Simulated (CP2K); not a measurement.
**CH4AlNO (SMILES C1[NH][AlH][O]1): PBE0/TZV2P-MOLOPT-PBE0-GTH (core potential)**

Aim: the energy change on altering one bond length of CH4AlNO at PBE0/TZV2P-MOLOPT-PBE0-GTH (core potential), from 2 runs. 

The calculation is run with CP2K 2026.2.

3 further runs of the same task are left out: 1 that didn't finish, 2 set aside as unsound or not needed.

### 1 Starting point

CH4AlNO: 8 atoms, total charge 0, spin state singlet. SMILES: `C1[NH][AlH][O]1`. The shape is that of a PBE0-D4/def2-TZVP optimisation.

Bond lengths: C1–N2 1.466 Å, N2–Al3 1.758 Å, C1–O4 1.423 Å, Al3–O4 1.732 Å, C1–H5 1.099 Å, C1–H6 1.099 Å, N2–H7 1.002 Å, Al3–H8 1.569 Å. Some angles: C1–N2–Al3 87.4°, N2–C1–O4 102.5°, N2–Al3–O4 80.4°, C1–O4–Al3 89.8°, C1–N2–H7 120.2°, Al3–N2–H7 152.4°, N2–C1–H5 112.7°, N2–C1–H6 112.7°, O4–C1–H5 109.9°, O4–C1–H6 109.9°.

### 2 A single-point energy at PBE0/TZV2P-MOLOPT-PBE0-GTH (core potential)

Contents of qs.inp:

```
&FORCE_EVAL
   METHOD QS
   &DFT
      BASIS_SET_FILE_NAME BASIS_MOLOPT_UZH
      BASIS_SET_FILE_NAME BASIS_ADMM_UZH
      POTENTIAL_FILE_NAME POTENTIAL_UZH
      &QS
         METHOD GPW
         EPS_DEFAULT 1.0E-10
      &END QS
      ! real-space grids
      &MGRID
         CUTOFF 400
         REL_CUTOFF 50
         NGRIDS 4
      &END MGRID
      ! isolated system
      &POISSON
         PERIODIC NONE
         POISSON_SOLVER MULTIPOLE
      &END POISSON
      ! self-consistent field
      &SCF
         SCF_GUESS ATOMIC
         EPS_SCF 1.0E-06
         MAX_SCF 100
         ADDED_MOS 5
         &DIAGONALIZATION
            ALGORITHM STANDARD
         &END DIAGONALIZATION
         &MIXING
            METHOD DIRECT_P_MIXING
            ALPHA 0.4
         &END MIXING
      &END SCF
      &XC
         &XC_FUNCTIONAL
            &PBE
               SCALE_X 0.75
               SCALE_C 1.0
            &END PBE
         &END XC_FUNCTIONAL
         ! exact exchange
         &HF
            FRACTION 0.25
            &SCREENING
               EPS_SCHWARZ 1.0E-09
            &END SCREENING
            &MEMORY
               MAX_MEMORY 1050
            &END MEMORY
         &END HF
      &END XC
      &AUXILIARY_DENSITY_MATRIX_METHOD
         ADMM_TYPE ADMMS
         EXCH_CORRECTION_FUNC PBEX
      &END AUXILIARY_DENSITY_MATRIX_METHOD
      &PRINT
         &MOMENTS
            PERIODIC F
            REFERENCE COM
            MAX_MOMENT 1
         &END MOMENTS
         &MO ON
            ENERGIES T
            OCCUPATION_NUMBERS T
            NDIGITS 6
            &EACH
               QS_SCF 0
            &END EACH
            ADD_LAST NUMERIC
         &END MO
         &HIRSHFELD OFF
         &END HIRSHFELD
      &END PRINT
   &END DFT
   ! atoms, cell and kinds
   &SUBSYS
      &CELL
         ABC 9.2 11.3 9.4
         PERIODIC NONE
      &END CELL
      &COORD
         UNIT bohr
         C     -0.4799904     1.4399713    -0.8314795
         N      1.0901830     0.4782897     1.2372037
         Al     0.0682191    -2.5690827     0.3951417
         O     -1.5505203    -0.8108815    -1.8424830
         H      0.6281450     2.4129913    -2.2931827
         H     -1.9889367     2.7041981    -0.1713982
         H      2.0932496     1.6761871     2.3083005
         H      0.3136945    -5.4397656     1.0922617
      &END COORD
      &TOPOLOGY
         &CENTER_COORDINATES
         &END CENTER_COORDINATES
      &END TOPOLOGY
      &KIND C
         BASIS_SET ORB TZV2P-MOLOPT-PBE0-GTH-q4
         BASIS_SET AUX_FIT admm-tzp-q4
         POTENTIAL GTH-PBE0-q4
      &END KIND
      &KIND N
         BASIS_SET ORB TZV2P-MOLOPT-PBE0-GTH-q5
         BASIS_SET AUX_FIT admm-tzp-q5
         POTENTIAL GTH-PBE0-q5
      &END KIND
      &KIND Al
         BASIS_SET ORB TZV2P-MOLOPT-PBE0-GTH-q3
         BASIS_SET AUX_FIT admm-tzp-q3
         POTENTIAL GTH-PBE0-q3
      &END KIND
      &KIND O
         BASIS_SET ORB TZV2P-MOLOPT-PBE0-GTH-q6
         BASIS_SET AUX_FIT admm-tzp-q6
         POTENTIAL GTH-PBE0-q6
      &END KIND
      &KIND H
         BASIS_SET ORB TZV2P-MOLOPT-PBE0-GTH-q1
         BASIS_SET AUX_FIT admm-tzp-q1
         POTENTIAL GTH-PBE0-q1
      &END KIND
   &END SUBSYS
&END FORCE_EVAL
&GLOBAL
   PROJECT_NAME qs
   RUN_TYPE ENERGY
   PRINT_LEVEL MEDIUM
&END GLOBAL
```

The run is started by

```sh
$ OMP_NUM_THREADS=1 cp2k.psmp -i qs.inp -o qs.out
```

What it wrote:

```text
CP2K| version string:                                       CP2K version 2026.2
 CP2K| Input file name                                                    qs.inp

 GLOBAL| Basis set file name                                    BASIS_MOLOPT_UZH
 GLOBAL| Potential file name                                       POTENTIAL_UZH
 GLOBAL| Coordinate file name                                      __STD_INPUT__
 GLOBAL| Method name                                                        CP2K
 GLOBAL| Project name                                                         qs
 GLOBAL| Run type                                                         ENERGY
 GLOBAL| FFT library                                                       FFTW3
 GLOBAL| Diagonalization library                                       ScaLAPACK
 GLOBAL| Global print level                                               MEDIUM
 GLOBAL| Total number of message passing processes                             1
 GLOBAL| Number of threads for this process                                    1
 GLOBAL| CPU model name                                                  UNKNOWN

 CELL| Volume [angstrom^3]:                                           977.224000
 CELL| Vector a [angstrom]:       9.200     0.000     0.000   |a| =     9.200000
 CELL| Vector b [angstrom]:       0.000    11.300     0.000   |b| =    11.300000
 CELL| Vector c [angstrom]:       0.000     0.000     9.400   |c| =     9.400000
 CELL| Angle (b,c), alpha [degree]:                                    90.000000
 CELL| Angle (a,c), beta  [degree]:                                    90.000000
 CELL| Angle (a,b), gamma [degree]:                                    90.000000
 CELL| Numerically orthorhombic:                                             YES
 CELL| Periodicity                                                          NONE

 GENERATE|  Preliminary Number of Bonds generated:                             0
 GENERATE|  Achieved consistency in connectivity generation.

 PW_GRID| Information for grid number                                          1
 PW_GRID| Cutoff [a.u.]                                                     24.9
 PW_GRID| spherical cutoff:                                                   NO
 PW_GRID|   Bounds   1              0      49                Points:          50
 PW_GRID|   Bounds   2              0      49                Points:          50
 PW_GRID|   Bounds   3              0      49                Points:          50
 PW_GRID| Volume element (a.u.^3)  0.5276E-01     Volume (a.u.^3)      6594.6345
 PW_GRID| Grid span                                                    HALFSPACE

 DFT| Spin restricted Kohn-Sham (RKS) calculation                            RKS
 DFT| Multiplicity                                                             1
 DFT| Number of spin states                                                    1
 DFT| Charge                                                                   0
 DFT| Self-interaction correction (SIC)                                       NO
 DFT| Cutoffs: density                                              1.000000E-10
 DFT|          gradient                                             1.000000E-10
 DFT|          tau                                                  1.000000E-10
 DFT|          cutoff_smoothing_range                               0.000000E+00
 DFT| XC density smoothing                                                  NONE
 DFT| XC derivatives                                                          PW

 FUNCTIONAL| PBE:

 QS| Method:                                                                 GPW
 QS| Density plane wave grid type                        NON-SPHERICAL FULLSPACE
 QS| Number of grid levels:                                                    4
 QS| Density cutoff [a.u.]:                                                200.0
 QS| Multi grid cutoff [a.u.]: 1) grid level                               200.0
 QS|                           2) grid level                                66.7
 QS|                           3) grid level                                22.2
 QS|                           4) grid level                                 7.4
 QS| Grid level progression factor:                                          3.0
 QS| Relative density cutoff [a.u.]:                                        25.0
 QS| Interaction thresholds: eps_pgf_orb:                                1.0E-05
 QS|                         eps_filter_matrix:                          0.0E+00
 QS|                         eps_core_charge:                            1.0E-12
 QS|                         eps_rho_gspace:                             1.0E-10
 QS|                         eps_rho_rspace:                             1.0E-10
 QS|                         eps_gvg_rspace:                             1.0E-05
 QS|                         eps_ppl:                                    1.0E-02
 QS|                         eps_ppnl:                                   1.0E-07

 ADMM| Specific ADMM type specified                                        ADMMS
 ADMM| Density matrix purification method                                   NONE
 ADMM| Orbital projection with charge constrain
 ADMM| Use Merlot (2014) scaling model
 ADMM| eps_filter                                                0.000000000
 ADMM| Exchange functional in correction term                               PBEX

 ATOMIC KIND INFORMATION

  1. Atomic kind: C                                     Number of atoms:       1

     Orbital Basis Set                                  TZV2P-MOLOPT-PBE0-GTH-q4

[... 233 lines left out ...]
  Step     Update method      Time    Convergence         Total energy    Change
[... 1 line left out ...]
  Decoupling Energy:                                               0.0008400428
[... 2 lines left out ...]
  Decoupling Energy:                                               0.0000275063
[... 1 line left out ...]
  Decoupling Energy:                                               0.0000746897
[... 1 line left out ...]
  Decoupling Energy:                                               0.0001754459
[... 1 line left out ...]
  Decoupling Energy:                                               0.0001994176
[... 1 line left out ...]
  Decoupling Energy:                                               0.0002086676
[... 1 line left out ...]
  Decoupling Energy:                                               0.0002196067
[... 1 line left out ...]
  Decoupling Energy:                                               0.0002258519
[... 1 line left out ...]
  Decoupling Energy:                                               0.0002308319
[... 1 line left out ...]
  Decoupling Energy:                                               0.0002322246
[... 1 line left out ...]
  Decoupling Energy:                                               0.0002309881
[... 1 line left out ...]
  Decoupling Energy:                                               0.0002313627
[... 1 line left out ...]
  Decoupling Energy:                                               0.0002313689
[... 1 line left out ...]
  Decoupling Energy:                                               0.0002313626
[... 1 line left out ...]
  Decoupling Energy:                                               0.0002313600
[... 1 line left out ...]
  Decoupling Energy:                                               0.0002313593
[... 2 lines left out ...]
  *** SCF run converged in    16 steps ***

  Electronic density on regular grids:        -21.9999999987        0.0000000013
  Core density on regular grids:               21.9999999982       -0.0000000018
  Total charge density on r-space grids:       -0.0000000005
  Total charge density g-space grids:          -0.0000000005

  Overlap energy of the core charge distribution:               0.00000070788823
  Self energy of the core charge distribution:                -90.38954402768775
  Core Hamiltonian energy:                                     26.51540126492514
  Hartree energy:                                              37.82131896384173
  Exchange-correlation energy:                                 -7.72106148780643
  Hartree-Fock Exchange energy:                                -2.30750913477702

  Total energy:                                               -36.08139371361610

 MO| EIGENVALUES AND OCCUPATION NUMBERS
 MO|
 MO|  Index      Eigenvalue [a.u.]        Eigenvalue [eV]             Occupation
 MO|      1              -1.033443             -28.121419               2.000000
 MO|      2              -0.862256             -23.463178               2.000000
 MO|      3              -0.642143             -17.473601               2.000000
[... 12 lines of this table left out ...]
 MO|     16               0.109785               2.987406               0.000000
 MO| Sum:                                                              22.000000
 MO| E(Fermi):           -0.249453 a.u.         -6.787974 eV
 MO| Band gap:            0.236015 a.u.          6.422285 eV

 !-----------------------------------------------------------------------------!
                     Mulliken Population Analysis

 #  Atom  Element  Kind  Atomic population                           Net charge
       1     C        1          3.874330                              0.125670
       2     N        2          5.435482                             -0.435482
       3     Al       3          2.298319                              0.701681
[... 4 lines of this table left out ...]
       8     H        5          1.066496                             -0.066496
 # Total charge                             22.000000                  0.000000

 !-----------------------------------------------------------------------------!

 ELECTRIC/MAGNETIC MOMENTS
  Reference Point [Bohr]              8.47068896     11.26515729      8.72995053
  Charges
    Electronic=    -22.00000000    Core=    22.00000000    Total=     0.00000000
  Dipoles are based on the traditional operator.
  Dipole moment [Debye]
    X=  0.1221872E+01 Y= -0.4382821E-02 Z=  0.1510208E+01  Total=      1.9426059

 ENERGY| Total FORCE_EVAL ( QS ) energy [hartree]            -36.081393713616102

 MEMORY| Estimated peak process memory [MiB]                                 995

 -------------------------------------------------------------------------------
 ----                             MULTIGRID INFO                            ----
 -------------------------------------------------------------------------------
 count for grid        1:          80501          cutoff [a.u.]          200.00
 count for grid        2:          47264          cutoff [a.u.]           66.67
 count for grid        3:          32992          cutoff [a.u.]           22.22
 count for grid        4:          10354          cutoff [a.u.]            7.41
 total gridlevel count  :         171111

 -------------------------------------------------------------------------------
 -                                                                             -
 -                                T I M I N G                                  -
 -                                                                             -
 -------------------------------------------------------------------------------
 SUBROUTINE                       CALLS  ASD         SELF TIME        TOTAL TIME
                                MAXIMUM       AVERAGE  MAXIMUM  AVERAGE  MAXIMUM
 CP2K                                 1  1.0    0.070    0.070   47.176   47.176
 qs_energies                          1  2.0    0.000    0.000   46.304   46.304
 scf_env_do_scf                       1  3.0    0.000    0.000   45.874   45.874
 scf_env_do_scf_inner_loop           16  4.0    0.001    0.001   45.874   45.874
 qs_ks_update_qs_env                 16  5.0    0.000    0.000   42.781   42.781
 rebuild_ks_matrix                   16  6.0    0.000    0.000   42.779   42.779
 qs_ks_build_kohn_sham_matrix        16  7.0    0.002    0.002   42.779   42.779
 qs_vxc_create                       32  8.0    0.001    0.001   28.628   28.628
 xc_vxc_pw_create                    32  9.0    0.292    0.292   28.627   28.627
 fft_wrap_pw1pw2                    534 10.8    0.009    0.009   20.533   20.533
 fft_wrap_pw1pw2_200                339 12.2    0.156    0.156   19.796   19.796
 xc_rho_set_and_dset_create          32 10.0    0.199    0.199   19.131   19.131
 xc_functional_eval                  32 11.0    0.000    0.000   14.050   14.050
 pbe_lda_eval                        32 12.0   14.049   14.049   14.049   14.049
 fft3d_s                            535 12.8   12.368   12.368   12.377   12.377
 -------------------------------------------------------------------------------

 -------------------------------------------------------------------------------
```

It took 48 s on 1 thread of Arm Neoverse V1, shared host; peak memory 0.97 GiB.

(Continued in part 2 of 2.)
